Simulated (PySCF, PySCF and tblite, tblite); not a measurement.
# C₃H₈O₄Si₂: conformers and averaged spectra

Which conformers does C₃H₈O₄Si₂ (`CC(=O)O[C@@H]1O[SiH2]O[SiH2]1`) populate, and what do their averaged NMR parameters look like?

Computed with tblite 0.8.0 (tight binding) and PySCF 2.14.0 (DFT, with response routines of our own); each step states its level. Atoms count from 0 throughout.

## 1. The molecule as given

17 atoms, charge 0, multiplicity 1; geometry from: MMFF94s geometry.

Bonds of the start (Å): C0–C1 1.51, C0–H10 1.09, C0–H11 1.09, C0–H9 1.09, C1–O2 1.23, C1–O3 1.35, C4–H12 1.10, C4–O5 1.47, C4–Si8 1.99, O3–C4 1.45, O5–Si6 1.68, O7–Si8 1.70, Si6–H13 1.48, Si6–H14 1.47, Si6–O7 1.70, Si8–H15 1.50, Si8–H16 1.49.

## 2. GFN2-xTB relaxation, conformer 1

What the job is given:

```
{"job": {"xc": "GFN2-xTB", "basis": "xTB", "kind": "relax"}, "charge": 0, "multiplicity": 1}
C      3.170600    -0.139600    -0.042500
C      1.831800     0.108800     0.602600
O      1.679100     0.777700     1.619800
O      0.850000    -0.516600    -0.086900
C     -0.470900    -0.394300     0.497900
O     -1.311200    -1.451800    -0.071900
Si    -2.738900    -0.911100    -0.772500
O     -2.716200     0.774100    -0.563900
Si    -1.347600     1.376800     0.235700
H      3.363900    -1.210600    -0.073600
H      3.945400     0.345900     0.542500
H      3.157800     0.286700    -1.045900
H     -0.436600    -0.574400     1.582700
H     -3.890300    -1.488000    -0.045400
H     -2.757700    -1.236000    -2.208900
H     -1.760500     2.002900     1.534200
H     -0.575700     2.261500    -0.678300
```

Launch:

```bash
$ OMP_NUM_THREADS=1 python ens_run.py task.json out
```

The driver reads the study from task.json and runs its stages one after another.

The program printed:

```text
step      E/eV     max force
  0    -826.73963    2.318
  1    -826.92848    1.655
  2    -827.03896    1.646
  3    -827.09059    0.735
  4    -827.11537    0.272
  5    -827.12265    0.211
  6    -827.13387    0.335
  7    -827.14278    0.307
  8    -827.15086    0.249
  9    -827.15702    0.225
 10    -827.16257    0.144
 11    -827.16696    0.136
 12    -827.17011    0.114
 13    -827.17230    0.103
 14    -827.17397    0.093
 15    -827.17524    0.105
 16    -827.17627    0.098
 17    -827.17727    0.088
 18    -827.17852    0.090
 19    -827.18033    0.119
 20    -827.18292    0.155
 21    -827.18654    0.156
 22    -827.19168    0.222
 23    -827.19881    0.334
 24    -827.20826    0.399
 25    -827.22051    0.372
 26    -827.23369    0.296
 27    -827.24595    0.320
 28    -827.24055    0.773
 29    -827.26353    0.249
 30    -827.27019    0.241
 31    -827.28176    0.209
 32    -827.28562    0.188
 33    -827.29796    0.245
 34    -827.30462    0.220
 35    -827.31333    0.215
 36    -827.31968    0.216
 37    -827.32596    0.230
 38    -827.33048    0.259
 39    -827.33361    0.147
 40    -827.33669    0.114
 41    -827.33910    0.096
 42    -827.34068    0.098
 43    -827.34277    0.095
 44    -827.34416    0.102
 45    -827.34513    0.093
 46    -827.34582    0.079
 47    -827.34657    0.075
 48    -827.34743    0.066
 49    -827.34826    0.094
 50    -827.34894    0.090
 51    -827.34954    0.061
 52    -827.35019    0.063
 53    -827.35098    0.070
 54    -827.35191    0.093
 55    -827.35291    0.099
 56    -827.35392    0.071
 57    -827.35498    0.081
 58    -827.35610    0.075
 59    -827.35724    0.110
 60    -827.35837    0.114
 61    -827.35952    0.085
 62    -827.36079    0.084
 63    -827.36218    0.089
 64    -827.36352    0.112
 65    -827.36460    0.110
 66    -827.36529    0.110
 67    -827.36578    0.063
 68    -827.36619    0.055
 69    -827.36669    0.072
 70    -827.36704    0.056
 71    -827.36754    0.052
 72    -827.36783    0.037
 73    -827.36783    0.037
 74    -827.36791    0.027
 75    -827.36803    0.029
 76    -827.36813    0.032
 77    -827.36830    0.034
 78    -827.36844    0.033
 79    -827.36862    0.036
 80    -827.36881    0.055
 81    -827.36905    0.056
 82    -827.36930    0.036
 83    -827.36952    0.033
 84    -827.36968    0.026
 85    -827.36978    0.027
 86    -827.36987    0.029
 87    -827.36999    0.028
 88    -827.37012    0.026
 89    -827.37023    0.028
 90    -827.37032    0.019
 91    -827.37038    0.020
 92    -827.37044    0.019
 93    -827.37050    0.022
 94    -827.37056    0.020
 95    -827.37062    0.022
 96    -827.37066    0.017
 97    -827.37069    0.013
 98    -827.37073    0.017
 99    -827.37076    0.018
100    -827.37081    0.021
101    -827.37087    0.023
102    -827.37092    0.019
103    -827.37096    0.016
104    -827.37100    0.018
105    -827.37104    0.019
106    -827.37109    0.018
107    -827.37114    0.012
108    -827.37117    0.014
109    -827.37120    0.016
110    -827.37123    0.017
111    -827.37125    0.010
112    -827.37127    0.009
113    -827.37128    0.008
114    -827.37129    0.012
115    -827.37130    0.010
116    -827.37131    0.008
117    -827.37132    0.006
118    -827.37133    0.007
119    -827.37134    0.008
120    -827.37135    0.007
121    -827.37135    0.008
122    -827.37136    0.009
123    -827.37137    0.008
124    -827.37138    0.008
125    -827.37140    0.009
126    -827.37141    0.009
127    -827.37143    0.011
128    -827.37144    0.011
129    -827.37146    0.010
130    -827.37147    0.007
131    -827.37148    0.007
132    -827.37149    0.007
133    -827.37149    0.005
134    -827.37150    0.005
135    -827.37151    0.006
136    -827.37151    0.005
137    -827.37151    0.004
138    -827.37151    0.004
```

The energy fell by 0.632 eV, and the atoms moved 0.39 Å (root mean square).

GFN2-xTB relaxation, conformer 2:

What the job is given:

```
{"job": {"xc": "GFN2-xTB", "basis": "xTB", "kind": "relax"}, "charge": 0, "multiplicity": 1}
C      3.071000    -0.279900    -0.172600
C      1.577400    -0.088200    -0.322900
O      1.034100     0.210700    -1.352800
O      0.974200    -0.287300     0.876100
C     -0.471000    -0.239700     0.905800
O     -1.070000    -1.315800     0.117000
Si    -2.414000    -0.826200    -0.776600
O     -2.550100     0.845800    -0.480600
Si    -1.357000     1.488000     0.539900
H      3.273200    -1.283400     0.204200
H      3.463600     0.477200     0.504200
H      3.533400    -0.164700    -1.148600
H     -0.752300    -0.445400     1.949500
H     -3.612400    -1.513400    -0.246400
H     -2.217400    -1.082900    -2.212500
H     -1.986200     2.045300     1.783600
H     -0.503400     2.471900    -0.177100
```

The program printed:

```text
step      E/eV     max force
  0    -826.73912    2.245
  1    -826.92074    1.435
  2    -827.06679    0.877
  3    -827.09564    0.488
  4    -827.11517    0.581
  5    -827.12306    0.409
  6    -827.13455    0.403
  7    -827.15895    0.254
  8    -827.16442    0.186
  9    -827.17549    0.170
 10    -827.18079    0.180
 11    -827.18645    0.158
 12    -827.19027    0.125
 13    -827.19378    0.133
 14    -827.19646    0.155
 15    -827.19900    0.151
 16    -827.20144    0.116
 17    -827.20394    0.124
 18    -827.20661    0.156
 19    -827.20974    0.166
 20    -827.21369    0.203
 21    -827.21888    0.202
 22    -827.22483    0.196
 23    -827.23021    0.230
 24    -827.23415    0.173
 25    -827.23678    0.091
 26    -827.23869    0.101
 27    -827.24029    0.095
 28    -827.24161    0.080
 29    -827.24285    0.085
 30    -827.24419    0.094
 31    -827.24564    0.123
 32    -827.24710    0.113
 33    -827.24853    0.106
 34    -827.24997    0.108
 35    -827.25149    0.113
 36    -827.25312    0.122
 37    -827.25473    0.100
 38    -827.25622    0.097
 39    -827.25755    0.089
 40    -827.25881    0.089
 41    -827.25992    0.095
 42    -827.26105    0.079
 43    -827.26214    0.071
 44    -827.26312    0.068
 45    -827.26399    0.071
 46    -827.26492    0.077
 47    -827.26617    0.081
 48    -827.26765    0.082
 49    -827.26887    0.075
 50    -827.26967    0.084
 51    -827.27025    0.084
 52    -827.27100    0.076
 53    -827.27222    0.081
 54    -827.27342    0.066
 55    -827.27393    0.045
 56    -827.27421    0.034
 57    -827.27421    0.034
 58    -827.27434    0.034
 59    -827.27487    0.039
 60    -827.27500    0.040
 61    -827.27521    0.035
 62    -827.27537    0.032
 63    -827.27562    0.036
 64    -827.27592    0.043
 65    -827.27624    0.041
 66    -827.27644    0.032
 67    -827.27658    0.031
 68    -827.27675    0.037
 69    -827.27699    0.044
 70    -827.27728    0.044
 71    -827.27754    0.035
 72    -827.27773    0.035
 73    -827.27787    0.032
 74    -827.27802    0.042
 75    -827.27820    0.041
 76    -827.27839    0.032
 77    -827.27858    0.037
 78    -827.27875    0.034
 79    -827.27892    0.039
 80    -827.27908    0.036
 81    -827.27923    0.028
 82    -827.27934    0.023
 83    -827.27944    0.026
 84    -827.27952    0.025
 85    -827.27961    0.019
 86    -827.27970    0.023
 87    -827.27979    0.022
 88    -827.27986    0.019
 89    -827.27992    0.018
 90    -827.27997    0.018
 91    -827.28002    0.019
 92    -827.28007    0.021
 93    -827.28013    0.017
 94    -827.28017    0.014
 95    -827.28020    0.013
 96    -827.28023    0.017
 97    -827.28026    0.018
 98    -827.28029    0.015
 99    -827.28034    0.016
100    -827.28037    0.017
101    -827.28041    0.019
102    -827.28046    0.017
103    -827.28050    0.015
104    -827.28054    0.014
105    -827.28057    0.012
106    -827.28059    0.012
107    -827.28061    0.012
108    -827.28063    0.012
109    -827.28065    0.010
110    -827.28067    0.012
111    -827.28069    0.020
112    -827.28073    0.022
113    -827.28077    0.020
114    -827.28080    0.013
115    -827.28082    0.011
116    -827.28083    0.009
117    -827.28084    0.013
118    -827.28085    0.013
119    -827.28086    0.007
120    -827.28086    0.005
121    -827.28086    0.005
122    -827.28087    0.008
123    -827.28087    0.010
124    -827.28089    0.010
125    -827.28090    0.009
126    -827.28091    0.007
127    -827.28092    0.009
128    -827.28093    0.012
129    -827.28094    0.012
130    -827.28097    0.012
131    -827.28100    0.011
132    -827.28102    0.011
133    -827.28104    0.015
134    -827.28108    0.022
135    -827.28112    0.021
136    -827.28117    0.016
137    -827.28121    0.019
138    -827.28126    0.023
139    -827.28135    0.038
140    -827.28147    0.043
141    -827.28157    0.028
142    -827.28154    0.049
143    -827.28163    0.026
144    -827.28167    0.013
145    -827.28170    0.015
146    -827.28182    0.037
147    -827.28190    0.028
148    -827.28202    0.024
149    -827.28211    0.024
150    -827.28217    0.047
151    -827.28230    0.029
152    -827.28237    0.026
153    -827.28249    0.028
154    -827.28254    0.020
155    -827.28261    0.018
156    -827.28275    0.021
157    -827.28287    0.024
158    -827.28295    0.022
159    -827.28299    0.029
160    -827.28304    0.018
161    -827.28310    0.018
162    -827.28328    0.023
163    -827.28337    0.021
164    -827.28344    0.019
165    -827.28350    0.024
166    -827.28355    0.022
167    -827.28362    0.029
168    -827.28369    0.031
169    -827.28377    0.023
170    -827.28383    0.016
171    -827.28389    0.013
172    -827.28392    0.013
173    -827.28394    0.013
174    -827.28398    0.016
175    -827.28403    0.022
176    -827.28409    0.019
177    -827.28417    0.017
178    -827.28430    0.022
179    -827.28437    0.025
180    -827.28446    0.018
181    -827.28450    0.013
182    -827.28452    0.011
183    -827.28454    0.011
184    -827.28456    0.011
185    -827.28459    0.015
186    -827.28461    0.015
187    -827.28465    0.012
188    -827.28469    0.010
189    -827.28472    0.010
190    -827.28473    0.008
191    -827.28474    0.012
192    -827.28475    0.007
193    -827.28475    0.005
194    -827.28475    0.003
```

Relaxing gained 0.546 eV and moved the atoms by 0.42 Å on average (rms).

## 3. Shieldings, conformer 1: PBE0/pcSseg-1

What the job is given:

```
{"job": {"xc": "PBE0", "basis": "pcSseg-1", "kind": "nmr", "pop": true}, "charge": 0, "multiplicity": 1}
C      3.077768    -0.039284     0.049791
C      1.636546     0.198648     0.389518
O      1.213718     1.256489     0.823026
O      0.867179    -0.837799     0.171191
C     -0.504982    -0.632447     0.530234
O     -1.306427    -1.452640    -0.238444
Si    -2.726834    -0.792286    -0.734841
O     -2.521227     0.764465    -0.306445
Si    -1.042589     1.214471     0.291414
H      3.292397    -1.103117     0.045269
H      3.713156     0.484826     0.758151
H      3.266923     0.366534    -0.942806
H     -0.579479    -0.954224     1.581409
H     -3.826125    -1.310867     0.060856
H     -2.784414    -0.919621    -2.178305
H     -1.298818     1.840790     1.572100
H     -0.483791     1.928091    -0.846376
```

The program printed:

```text
coarse grid: 15816 points
cycle   1  E = -997.9938753619  dE =  1.758e+00  |g| = 1.260e+00  |ddm| = 3.882e+00
cycle   2  E = -997.4967998382  dE =  4.971e-01  |g| = 2.072e+00  |ddm| = 2.372e+00
cycle   3  E = -998.2601228843  dE = -7.633e-01  |g| = 2.660e-01  |ddm| = 1.678e+00
cycle   4  E = -998.2711180149  dE = -1.100e-02  |g| = 1.186e-01  |ddm| = 2.429e-01
cycle   5  E = -998.2734525174  dE = -2.335e-03  |g| = 2.681e-02  |ddm| = 8.237e-02
cycle   6  E = -998.2735928983  dE = -1.404e-04  |g| = 7.310e-03  |ddm| = 2.366e-02
cycle   7  E = -998.2736008214  dE = -7.923e-06  |g| = 2.661e-03  |ddm| = 5.967e-03
final grid: 145288 points
cycle   8  E = -998.3668612503  dE = -1.442e-05  |g| = 1.478e-02  |ddm| = 2.423e-02
cycle   9  E = -998.3668101401  dE =  5.111e-05  |g| = 2.264e-02  |ddm| = 2.236e-02
cycle  10  E = -998.3668975693  dE = -8.743e-05  |g| = 1.504e-03  |ddm| = 1.412e-02
cycle  11  E = -998.3668979439  dE = -3.746e-07  |g| = 4.095e-04  |ddm| = 1.076e-03
cycle  12  E = -998.3668979692  dE = -2.537e-08  |g| = 1.601e-04  |ddm| = 3.562e-04
cycle  13  E = -998.3668979742  dE = -4.941e-09  |g| = 3.873e-05  |ddm| = 1.334e-04
cycle  14  E = -998.3668979744  dE = -2.340e-10  |g| = 1.373e-05  |ddm| = 3.541e-05
converged SCF energy = -998.3668979744

GIAO shielding tensors (ppm)
atom      isotropic    diamagn.    paramagn.     s11        s22        s33       span
  0 C      163.949     248.472     -84.523    145.407    152.932    193.507     48.099
  1 C        5.131     255.503    -250.372    -81.309     18.337     78.365    159.674
  2 O      -72.412     407.122    -479.533   -307.671   -187.921    278.357    586.028
  3 O       72.916     403.684    -330.769    -94.516    127.199    186.064    280.581
  4 C       88.639     251.541    -162.903     66.799     88.743    110.375     43.576
  5 O      267.369     398.316    -130.947    218.028    245.053    339.027    120.999
  6 Si     367.669     881.850    -514.180    351.439    360.949    390.620     39.181
  7 O      256.662     400.864    -144.202    204.278    251.833    313.875    109.597
  8 Si     402.906     879.911    -477.005    386.753    398.238    423.727     36.974
  9 H       29.590      28.544       1.046     25.089     29.151     34.532      9.443
 10 H       29.541      26.828       2.713     25.558     27.894     35.170      9.613
 11 H       29.342      28.176       1.166     26.323     27.257     34.445      8.123
 12 H       26.076      32.140      -6.064     21.662     26.962     29.605      7.943
 13 H       26.695      28.798      -2.103     23.063     23.763     33.260     10.197
 14 H       26.622      29.841      -3.219     23.145     23.865     32.856      9.712
 15 H       26.760      30.161      -3.401     22.421     25.637     32.222      9.801
 16 H       26.907      31.446      -4.539     21.785     27.641     31.295      9.510
```

Wall time 38 s (1 thread of Arm Neoverse V1, shared host); peak memory 0.97 GiB.

In short: HOMO -7.74 eV, LUMO -0.43 eV; dipole 2.47 D.

## 4. Shieldings, conformer 2: PBE0/pcSseg-1

What the job is given:

```
{"job": {"xc": "PBE0", "basis": "pcSseg-1", "kind": "nmr", "pop": false}, "charge": 0, "multiplicity": 1}
C      2.840625    -0.331943    -0.339508
C      1.376731    -0.012018    -0.221100
O      0.690634     0.415690    -1.116053
O      0.909309    -0.258658     0.999218
C     -0.505002    -0.149973     1.147730
O     -1.115143    -1.221349     0.491893
Si    -2.111932    -0.894942    -0.764271
O     -2.273841     0.739247    -0.618101
Si    -1.295732     1.478786     0.441185
H      2.946033    -1.395100    -0.549469
H      3.344562    -0.114270     0.597388
H      3.275930     0.234067    -1.157581
H     -0.649380    -0.287324     2.224698
H     -3.402307    -1.477648    -0.449094
H     -1.492028    -1.181352    -2.042371
H     -2.129634     2.018344     1.515304
H     -0.415822     2.450474    -0.169779
```

The program printed:

```text
coarse grid: 15816 points
cycle   1  E = -997.9877967152  dE =  1.705e+00  |g| = 1.269e+00  |ddm| = 3.862e+00
cycle   2  E = -997.4374751420  dE =  5.503e-01  |g| = 2.139e+00  |ddm| = 2.441e+00
cycle   3  E = -998.2561302967  dE = -8.187e-01  |g| = 3.096e-01  |ddm| = 1.768e+00
cycle   4  E = -998.2721031103  dE = -1.597e-02  |g| = 1.162e-01  |ddm| = 2.663e-01
cycle   5  E = -998.2742906953  dE = -2.188e-03  |g| = 2.787e-02  |ddm| = 8.045e-02
cycle   6  E = -998.2744455314  dE = -1.548e-04  |g| = 7.053e-03  |ddm| = 2.521e-02
cycle   7  E = -998.2744531032  dE = -7.572e-06  |g| = 2.565e-03  |ddm| = 5.937e-03
final grid: 145288 points
cycle   8  E = -998.3679471360  dE = -1.835e-05  |g| = 1.469e-02  |ddm| = 2.402e-02
cycle   9  E = -998.3678966044  dE =  5.053e-05  |g| = 2.244e-02  |ddm| = 2.230e-02
cycle  10  E = -998.3679830968  dE = -8.649e-05  |g| = 1.689e-03  |ddm| = 1.430e-02
cycle  11  E = -998.3679835858  dE = -4.890e-07  |g| = 4.212e-04  |ddm| = 1.243e-03
cycle  12  E = -998.3679836130  dE = -2.721e-08  |g| = 1.562e-04  |ddm| = 3.469e-04
cycle  13  E = -998.3679836176  dE = -4.626e-09  |g| = 4.149e-05  |ddm| = 1.300e-04
cycle  14  E = -998.3679836179  dE = -2.753e-10  |g| = 1.425e-05  |ddm| = 3.843e-05
converged SCF energy = -998.3679836179

GIAO shielding tensors (ppm)
atom      isotropic    diamagn.    paramagn.     s11        s22        s33       span
  0 C      163.131     249.242     -86.112    142.213    153.327    193.852     51.639
  1 C        6.867     255.012    -248.145    -90.529     37.302     73.827    164.355
  2 O     -110.784     407.495    -518.280   -397.875   -223.283    288.805    686.679
  3 O       81.412     404.197    -322.785    -85.488    119.761    209.963    295.451
  4 C       91.212     248.989    -157.776     64.905     94.228    114.503     49.598
  5 O      241.195     399.890    -158.695    153.003    235.388    335.193    182.190
  6 Si     358.901     881.473    -522.572    340.336    352.902    383.466     43.130
  7 O      292.491     397.768    -105.276    245.067    274.634    357.774    112.706
  8 Si     379.457     880.714    -501.258    336.983    367.167    434.219     97.235
  9 H       29.338      28.293       1.044     26.125     27.608     34.279      8.154
 10 H       29.534      28.588       0.946     25.340     28.940     34.323      8.983
 11 H       29.704      28.079       1.625     25.531     28.215     35.367      9.836
 12 H       26.107      31.195      -5.088     21.843     25.733     30.745      8.902
 13 H       26.754      28.929      -2.176     22.900     23.689     33.672     10.772
 14 H       26.639      30.945      -4.306     22.987     24.703     32.226      9.239
 15 H       26.916      29.608      -2.692     23.221     24.462     33.065      9.845
 16 H       26.616      30.652      -4.036     22.927     26.125     30.797      7.870
```

It took 36 s on 1 thread of Arm Neoverse V1, shared host; peak memory 0.95 GiB.

In short: HOMO -8.06 eV, LUMO -0.09 eV; dipole 2.16 D.

(Continued in part 2 of 2.)
